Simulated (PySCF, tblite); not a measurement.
**C₄H₇BF₂O: geometry, infrared bands and NMR shifts**

Aim: predict the infrared bands and NMR shifts of C₄H₇BF₂O (`C=CCB(F)OCF`).

Computed with tblite 0.8.0 and PySCF 2.14.0, with density-fitted response routines of our own, on a single molecule in the gas phase. Atoms count from 0, in the outputs and in this text.

**1. Starting geometry**

15 atoms, charge 0, multiplicity 1; geometry from: force field or distance geometry start.

Bonds of the start (Å): C0–C1 1.33, C1–C2 1.51, C2–B3 1.61, B3–F4 1.44, B3–O5 1.48, O5–C6 1.41, C6–F7 1.38, C0–H8 1.09, C0–H9 1.07, C1–H10 1.09, C2–H11 1.11, C2–H12 1.10, C6–H13 1.11, C6–H14 1.11.

**2. Geometry optimisation with GFN2-xTB**

What the job is given:

```
{"job": {"kind": "relax", "xc": "GFN2-xTB", "basis": "xTB"}, "charge": 0, "multiplicity": 1}
C      1.783400     0.657300    -0.968600
C      1.660200    -0.574500    -0.488600
C      0.797800    -0.895800     0.703200
B     -0.740300    -0.989900     0.249600
F     -1.130100    -1.954400    -0.747000
O     -1.780600    -0.246700     0.985300
C     -2.009100     0.973600     0.315300
F     -3.006500     1.657200     0.984800
H      1.234000     1.483700    -0.523400
H      2.416400     0.851700    -1.813700
H      2.231600    -1.383100    -0.940900
H      0.906000    -0.125700     1.493800
H      1.085600    -1.872500     1.130900
H     -1.098100     1.615400     0.324500
H     -2.354500     0.811600    -0.727200
```

Command:

```bash
$ OMP_NUM_THREADS=1 python probes_run.py task.json out
```

One launch serves the whole session: the jobs run in the order shown.

What it wrote:

```text
step      E/eV     max force
  0    -732.22208    3.255
  1    -732.52465    2.007
  2    -732.64642    2.267
  3    -732.70533    0.630
  4    -732.72238    0.334
  5    -732.73917    0.337
  6    -732.74826    0.362
  7    -732.76134    0.263
  8    -732.76808    0.291
  9    -732.77711    0.255
 10    -732.78691    0.284
 11    -732.79957    0.325
 12    -732.81250    0.260
 13    -732.82437    0.312
 14    -732.83502    0.286
 15    -732.84729    0.287
 16    -732.86212    0.335
 17    -732.87695    0.292
 18    -732.89040    0.323
 19    -732.90562    0.349
 20    -732.92947    0.499
 21    -732.96334    0.681
 22    -732.96372    0.956
 23    -733.01957    0.736
 24    -733.05019    0.425
 25    -733.08796    0.296
 26    -733.11797    0.388
 27    -733.13719    0.285
 28    -733.15974    0.283
 29    -733.16725    0.312
 30    -733.17899    0.343
 31    -733.19153    0.364
 32    -733.21111    0.419
 33    -733.23435    0.436
 34    -733.26044    0.370
 35    -733.28488    0.457
 36    -733.30559    0.474
 37    -733.32569    0.399
 38    -733.34147    0.256
 39    -733.34954    0.227
 40    -733.35783    0.216
 41    -733.36409    0.169
 42    -733.36761    0.130
 43    -733.36959    0.110
 44    -733.37143    0.114
 45    -733.37340    0.118
 46    -733.37512    0.082
 47    -733.37611    0.059
 48    -733.37662    0.053
 49    -733.37705    0.063
 50    -733.37763    0.064
 51    -733.37833    0.069
 52    -733.37901    0.065
 53    -733.37960    0.066
 54    -733.38027    0.076
 55    -733.38121    0.087
 56    -733.38250    0.093
 57    -733.38400    0.104
 58    -733.38557    0.103
 59    -733.38724    0.096
 60    -733.38902    0.091
 61    -733.39050    0.070
 62    -733.39127    0.052
 63    -733.39162    0.048
 64    -733.39197    0.046
 65    -733.39258    0.060
 66    -733.39353    0.069
 67    -733.39471    0.085
 68    -733.39586    0.117
 69    -733.39698    0.124
 70    -733.39880    0.128
 71    -733.40171    0.137
 72    -733.40481    0.110
 73    -733.40681    0.105
 74    -733.40831    0.121
 75    -733.40954    0.146
 76    -733.41116    0.209
 77    -733.41384    0.134
 78    -733.41791    0.095
 79    -733.42059    0.120
 80    -733.42318    0.132
 81    -733.42632    0.137
 82    -733.42949    0.221
 83    -733.42965    0.289
 84    -733.43436    0.123
 85    -733.43624    0.124
 86    -733.44070    0.116
 87    -733.44233    0.104
 88    -733.44399    0.079
 89    -733.44461    0.064
 90    -733.44511    0.046
 91    -733.44553    0.043
 92    -733.44598    0.064
 93    -733.44631    0.057
 94    -733.44663    0.045
 95    -733.44702    0.048
 96    -733.44728    0.061
 97    -733.44759    0.061
 98    -733.44781    0.040
 99    -733.44797    0.036
100    -733.44808    0.029
101    -733.44819    0.033
102    -733.44830    0.036
103    -733.44841    0.032
104    -733.44851    0.024
105    -733.44862    0.033
106    -733.44877    0.033
107    -733.44896    0.033
108    -733.44913    0.033
109    -733.44928    0.034
110    -733.44945    0.037
111    -733.44967    0.045
112    -733.44987    0.056
113    -733.45013    0.046
114    -733.45026    0.030
115    -733.45034    0.015
116    -733.45037    0.019
117    -733.45044    0.021
118    -733.45049    0.026
119    -733.45055    0.020
120    -733.45062    0.040
121    -733.45069    0.025
122    -733.45079    0.028
123    -733.45096    0.041
124    -733.45121    0.046
125    -733.45154    0.042
126    -733.45186    0.067
127    -733.45110    0.143
128    -733.45224    0.060
129    -733.45237    0.054
130    -733.45276    0.032
131    -733.45294    0.034
132    -733.45379    0.066
133    -733.45416    0.070
134    -733.45461    0.031
135    -733.45470    0.071
136    -733.45480    0.021
137    -733.45485    0.023
138    -733.45488    0.024
139    -733.45493    0.020
140    -733.45495    0.011
141    -733.45498    0.010
```

Along the way: (not every step is listed)

| step | energy from step 0 (eV) | largest force (eV/Å) |
| --- | --- | --- |
| 0 | 0.0000 | 3.2554 |
| 1 | -0.3026 | 2.0073 |
| 2 | -0.4243 | 2.2674 |
| 3 | -0.4832 | 0.6304 |
| 4 | -0.5003 | 0.3336 |
| 5 | -0.5171 | 0.3368 |
| 6 | -0.5262 | 0.3623 |
| 7 | -0.5393 | 0.2634 |
| 8 | -0.5460 | 0.2915 |
| 20 | -0.7074 | 0.4992 |
| 32 | -0.9890 | 0.4185 |
| 44 | -1.1494 | 0.1138 |
| 56 | -1.1604 | 0.0926 |
| 68 | -1.1738 | 0.1172 |
| 80 | -1.2011 | 0.1323 |
| 92 | -1.2239 | 0.0638 |
| 104 | -1.2264 | 0.0241 |
| 116 | -1.2283 | 0.0188 |
| 128 | -1.2302 | 0.0605 |
| 136 | -1.2327 | 0.0206 |
| 137 | -1.2328 | 0.0230 |
| 138 | -1.2328 | 0.0238 |
| 139 | -1.2328 | 0.0203 |
| 140 | -1.2329 | 0.0109 |
| 141 | -1.2329 | 0.0101 |

Distances of close pairs at the start and the end, largest changes first:

| bond | before (Å) | after (Å) | change (Å) |
| --- | --- | --- | --- |
| B3–O5 | 1.475 | 1.349 | -0.126 |
| B3–F4 | 1.441 | 1.330 | -0.111 |
| O5–C6 | 1.411 | 1.372 | -0.039 |
| C2–H11 | 1.109 | 1.090 | -0.019 |
| C6–F7 | 1.382 | 1.368 | -0.014 |
| C2–H12 | 1.104 | 1.091 | -0.014 |
| C6–H13 | 1.114 | 1.101 | -0.014 |
| C6–H14 | 1.110 | 1.098 | -0.012 |

The next job starts from the end point, and lists it.

**3. Vibrational analysis with GFN2-xTB**

What the job is given:

```
{"job": {"kind": "ir", "xc": "GFN2-xTB", "basis": "xTB"}, "charge": 0, "multiplicity": 1}
C      1.849527     0.770962    -0.727917
C      1.481973    -0.460783    -0.425857
C      0.604940    -0.827522     0.738966
B     -0.834478    -1.232409     0.178181
F     -1.094097    -2.504058    -0.111035
O     -1.861906    -0.413183    -0.125246
C     -1.899073     0.950699     0.021163
F     -1.541358     1.331948     1.285585
H      1.556472     1.615213    -0.124913
H      2.472916     0.984925    -1.579196
H      1.792172    -1.290998    -1.046067
H      0.550986     0.012703     1.430503
H      1.050727    -1.675127     1.260806
H     -1.201707     1.454350    -0.665512
H     -2.931506     1.291268    -0.131375
```

What it wrote:

```text
mode    cm-1     km/mol
  1      -4.7      0.12
  2      56.1     13.38
  3      79.2      1.29
  4     145.2      4.40
  5     162.0      0.66
  6     189.1      4.08
  7     322.3      3.29
  8     359.5      6.14
  9     423.5      2.98
 10     535.4     38.03
 11     590.7     33.38
 12     618.9     24.24
 13     753.1     29.07
 14     853.6      1.10
 15     891.3     21.26
 16     948.6      5.78
 17    1001.5    102.90
 18    1023.6     29.60
 19    1037.2     15.71
 20    1067.7     20.44
 21    1087.8    111.82
 22    1170.4     56.80
 23    1220.8     22.56
 24    1226.2     57.38
 25    1242.2    293.74
 26    1268.2    526.00
 27    1291.3      8.29
 28    1343.5     85.63
 29    1410.4      5.68
 30    1430.3      5.17
 31    1468.2      7.03
 32    1709.6     22.74
 33    2881.8     26.56
 34    2924.3     18.24
 35    2994.7     19.82
 36    3014.8     10.15
 37    3063.5     33.56
 38    3096.8     21.24
 39    3126.2     50.61
```

The strongest bands and the atoms that carry them (share of the mass-weighted mode):

| cm⁻¹ | km/mol | atoms |
| --- | --- | --- |
| 1002 | 102.9 | C6 54 %, F7 36 % |
| 1088 | 111.8 | C6 33 %, O5 24 %, B3 14 % |
| 1170 | 56.8 | H12 25 %, C1 22 %, C2 16 %, H11 14 % |
| 1226 | 57.4 | H13 26 %, H14 25 %, H11 18 %, H12 10 % |
| 1242 | 293.7 | B3 50 %, F4 14 %, H13 12 % |
| 1268 | 526.0 | B3 42 %, O5 21 % |
| 1344 | 85.6 | H14 36 %, H13 34 %, O5 13 %, B3 10 % |
| 3126 | 50.6 | H9 67 %, H8 21 % |

**4. Shielding tensors: PBE0/pcSseg-1**

Settings changed since step 3:

```diff
@@ -1,2 +1,2 @@
-{"job": {"kind": "ir", "xc": "GFN2-xTB", "basis": "xTB"}, "charge": 0, "multiplicity": 1}
+{"job": {"kind": "nmr", "xc": "PBE0", "basis": "pcSseg-1"}, "charge": 0, "multiplicity": 1}
 C      1.849527     0.770962    -0.727917
```

With the program's defaults for keys left out, this is: GIAO PBE0/pcSseg-1 NMR shielding, non-relativistic, gas phase.

What it wrote:

```text
coarse grid: 13032 points
cycle   1  E = -455.7573031026  dE =  1.023e+00  |g| = 8.408e-01  |ddm| = 3.306e+00
cycle   2  E = -455.6744244760  dE =  8.288e-02  |g| = 1.131e+00  |ddm| = 1.031e+00
cycle   3  E = -455.8795215704  dE = -2.051e-01  |g| = 7.542e-02  |ddm| = 5.949e-01
cycle   4  E = -455.8805042868  dE = -9.827e-04  |g| = 3.598e-02  |ddm| = 7.651e-02
cycle   5  E = -455.8807926340  dE = -2.883e-04  |g| = 1.042e-02  |ddm| = 3.000e-02
cycle   6  E = -455.8808135839  dE = -2.095e-05  |g| = 3.640e-03  |ddm| = 8.813e-03
cycle   7  E = -455.8808166953  dE = -3.111e-06  |g| = 4.056e-04  |ddm| = 2.777e-03
final grid: 128064 points
cycle   8  E = -455.9486814319  dE = -5.524e-05  |g| = 1.021e-02  |ddm| = 2.386e-02
cycle   9  E = -455.9486665354  dE =  1.490e-05  |g| = 1.385e-02  |ddm| = 1.342e-02
cycle  10  E = -455.9487018600  dE = -3.532e-05  |g| = 1.409e-03  |ddm| = 7.768e-03
cycle  11  E = -455.9487022542  dE = -3.942e-07  |g| = 2.742e-04  |ddm| = 1.031e-03
cycle  12  E = -455.9487022656  dE = -1.133e-08  |g| = 1.296e-04  |ddm| = 2.367e-04
cycle  13  E = -455.9487022682  dE = -2.646e-09  |g| = 2.618e-05  |ddm| = 8.777e-05
cycle  14  E = -455.9487022683  dE = -1.353e-10  |g| = 8.920e-06  |ddm| = 2.504e-05
converged SCF energy = -455.9487022683

GIAO shielding tensors (ppm)
atom      isotropic    diamagn.    paramagn.     s11        s22        s33       span
  0 C       64.125     255.836    -191.712    -48.019     84.222    156.170    204.189
  1 C       46.294     258.085    -211.791    -72.386     49.504    161.765    234.151
  2 C      160.055     254.866     -94.811    142.901    162.279    174.985     32.084
  3 B       73.738     194.401    -120.663     52.769     81.702     86.744     33.975
  4 F      244.825     468.310    -223.485     86.154    276.027    372.293    286.139
  5 O      157.770     392.441    -234.672     23.922    155.510    293.877    269.956
  6 C       85.416     240.637    -155.222     63.175     79.947    113.124     49.949
  7 F      339.189     475.988    -136.799    224.542    345.421    447.603    223.061
  8 H       26.155      32.905      -6.749     22.760     25.671     30.035      7.276
  9 H       26.363      29.688      -3.325     23.548     25.371     30.172      6.624
 10 H       25.580      31.602      -6.022     23.339     25.160     28.240      4.901
 11 H       29.331      33.722      -4.391     26.758     28.818     32.417      5.659
 12 H       29.657      30.461      -0.803     26.577     27.396     34.999      8.422
 13 H       25.554      30.811      -5.257     23.537     24.765     28.360      4.822
 14 H       25.831      26.470      -0.639     21.249     25.635     30.609      9.360
```

Wall time 25 s (1 thread of Intel Xeon 6975P-C, shared host); peak memory 0.76 GiB.

The references, computed at this level on geometries of the same kind, shield at (ppm): 1H TMS 31.72, 13C TMS 186.9, 19F CFCl3 170.9, 17O H2O 336.1, 11B BF3·OEt2 100.1. Their shielding less the atom's gives the shift. The references are single molecules in the gas phase, so shifts against H2O, NH3 or PH3 are not on the usual liquid scales. Atoms listed in one row are averaged.

| atoms | environment | σ (ppm) | δ (ppm) | δ scaled to CDCl3 |
| --- | --- | --- | --- | --- |
| C1 | alkene CH | 46.3 | 140.6 | 135.3 |
| C0 | terminal =CH2 carbon | 64.1 | 122.8 | 117.9 |
| C6 | sp3 CH2 bonded to F and O | 85.4 | 101.5 | 97.2 |
| C2 | allylic sp3 CH2 bonded to B | 160.1 | 26.9 | 24.3 |
| H10 | hydrogen on an alkene CH | 25.58 | 6.14 | 5.89 |
| H13, H14 | hydrogen on an sp3 CH2 bonded to F and O | 25.69 | 6.02 | 5.79 |
| H8 | hydrogen on a terminal =CH2 carbon | 26.16 | 5.56 | 5.35 |
| H9 | hydrogen on a terminal =CH2 carbon | 26.36 | 5.35 | 5.15 |
| H11, H12 | hydrogen on an allylic sp3 CH2 bonded to B | 29.49 | 2.22 | 2.20 |
| B3 | boron bonded to C, F, O | 73.7 | 26.3 | – |
| F4 | fluorine bonded to B | 244.8 | -73.9 | – |
| F7 | fluorine on an sp3 carbon | 339.2 | -168.2 | – |
| O5 | oxygen bonded to C, B | 157.8 | 178.3 | – |

The scaled column applies a straight-line fit of computed shieldings to shifts measured in CDCl3, and one for carbons that bear F (root-mean-square error 0.16 ppm for H, 1.9 ppm for C).

Charges from the same density, by scheme (e):

| atoms | Mulliken | IAO | Hirshfeld | ESP fit |
| --- | --- | --- | --- | --- |
| C0 | -0.16 | -0.34 | -0.11 | -0.50 |
| C1 | -0.29 | -0.11 | -0.03 | -0.01 |
| C2 | -0.41 | -0.46 | -0.15 | -0.39 |
| B3 | 0.69 | 0.63 | 0.29 | 0.74 |
| F4 | -0.29 | -0.32 | -0.15 | -0.33 |
| O5 | -0.47 | -0.38 | -0.18 | -0.47 |
| C6 | 0.38 | 0.23 | 0.11 | 0.31 |
| F7 | -0.33 | -0.32 | -0.11 | -0.25 |

Mayer bond orders: C0–C1 1.97, C1–C2 1.04, C2–B3 0.94, B3–F4 1.12, B3–O5 1.15, O5–C6 0.96, C6–F7 0.91.

The fields below are evaluated on a grid from the run's orbitals.

Frontier orbitals at PBE0/pcSseg-1, with the share of their density that lies nearest to each atom:

| orbital | energy (eV) | lies on |
| --- | --- | --- |
| HOMO | -7.56 | C0 36 %; C1 28 %; C2 6 % |
| LUMO | -0.23 | B3 23 %; C0, C1 about 19 % each; H8, H9, H10 about 6 % each |

ELF in a plane through or near 6 of the atoms.

Ten even steps from '0' (0.00) to '9' (1.00):
```
0000000000000000000000000000
0000000000000000000000000000
0000000000000000000000000000
0000000000000234320000000000
0000000000001567741000000000
0000000000000367740000000000
0000000000001234420110000000
0000001564125729177751000000
0000002788665861787851000000
0000001572265322577610000000
0000001367573000254489982000
0000002552573003881499995000
0000027872264007998699993000
0000038996664006997138740000
0000015742231000772000000000
0000000100000000000000000000
0000000000000000000000000000
0000000000000000000000000000
0000000000000000000000000000
0000000000000000000000000000
```
The map spans 11.3 Å across and 10.2 Å up, centred on the molecule. Atoms in the plane (x, y in Å): C0 (-1.8, -1.2), C1 (-1.6, 0.1), B3 (0.6, 1.3), C6 (2.0, -0.7), H13 (1.3, -1.4), H14 (3.0, -0.9).

On the surface of density 0.002 e/bohr³ the electrostatic potential runs from -1.04 V near F4 to 1.22 V near B3.

**5. Summary of results**

| quantity | value |
| --- | --- |
| strongest single infrared mode (GFN2-xTB) | 1268 cm⁻¹, 526 km/mol |
| zero-point energy (GFN2-xTB) | 68.7 kcal/mol |
| 13C shifts against TMS (PBE0/pcSseg-1) | 140.6, 122.8, 101.5, 26.9 ppm |
| 1H shifts against TMS (PBE0/pcSseg-1) | 6.14, 6.02, 5.56, 5.35, 2.22 ppm |
| 11B shifts against BF3·OEt2 (PBE0/pcSseg-1) | 26.3 ppm |
| 19F shifts against CFCl3 (PBE0/pcSseg-1) | -73.9, -168.2 ppm |
| 17O shifts against H2O (PBE0/pcSseg-1) | 178.3 ppm |
| surface potential, least and greatest | -1.04 V and 1.22 V |

**Reading.** Over 141 steps the energy fell by 1.233 eV; of the bonded pairs, B3–O5 changed most, 1.475 to 1.349 Å. The lowest mode is slightly imaginary (5i cm⁻¹), a soft motion within the noise of the Hessian, so the minimum is not strictly shown. The strongest single mode, at 1268 cm⁻¹, is spread over many atoms; the largest shares are those of B3, O5. GFN2-xTB is a fitted tight-binding method: band positions and strengths are rough. Its intensities can rank the bands wrongly. The most deshielded carbon is C1 (alkene CH), at 140.6 ppm: the olefinic region. The most deshielded hydrogen is H10 (hydrogen on an alkene CH), at 6.14 ppm: a vinylic proton, deshielded by the sp2 carbon and the C=C anisotropy. At PBE0/pcSseg-1: Shielding is most anisotropic at F4 (span 286 ppm, paramagnetic term -223 ppm).
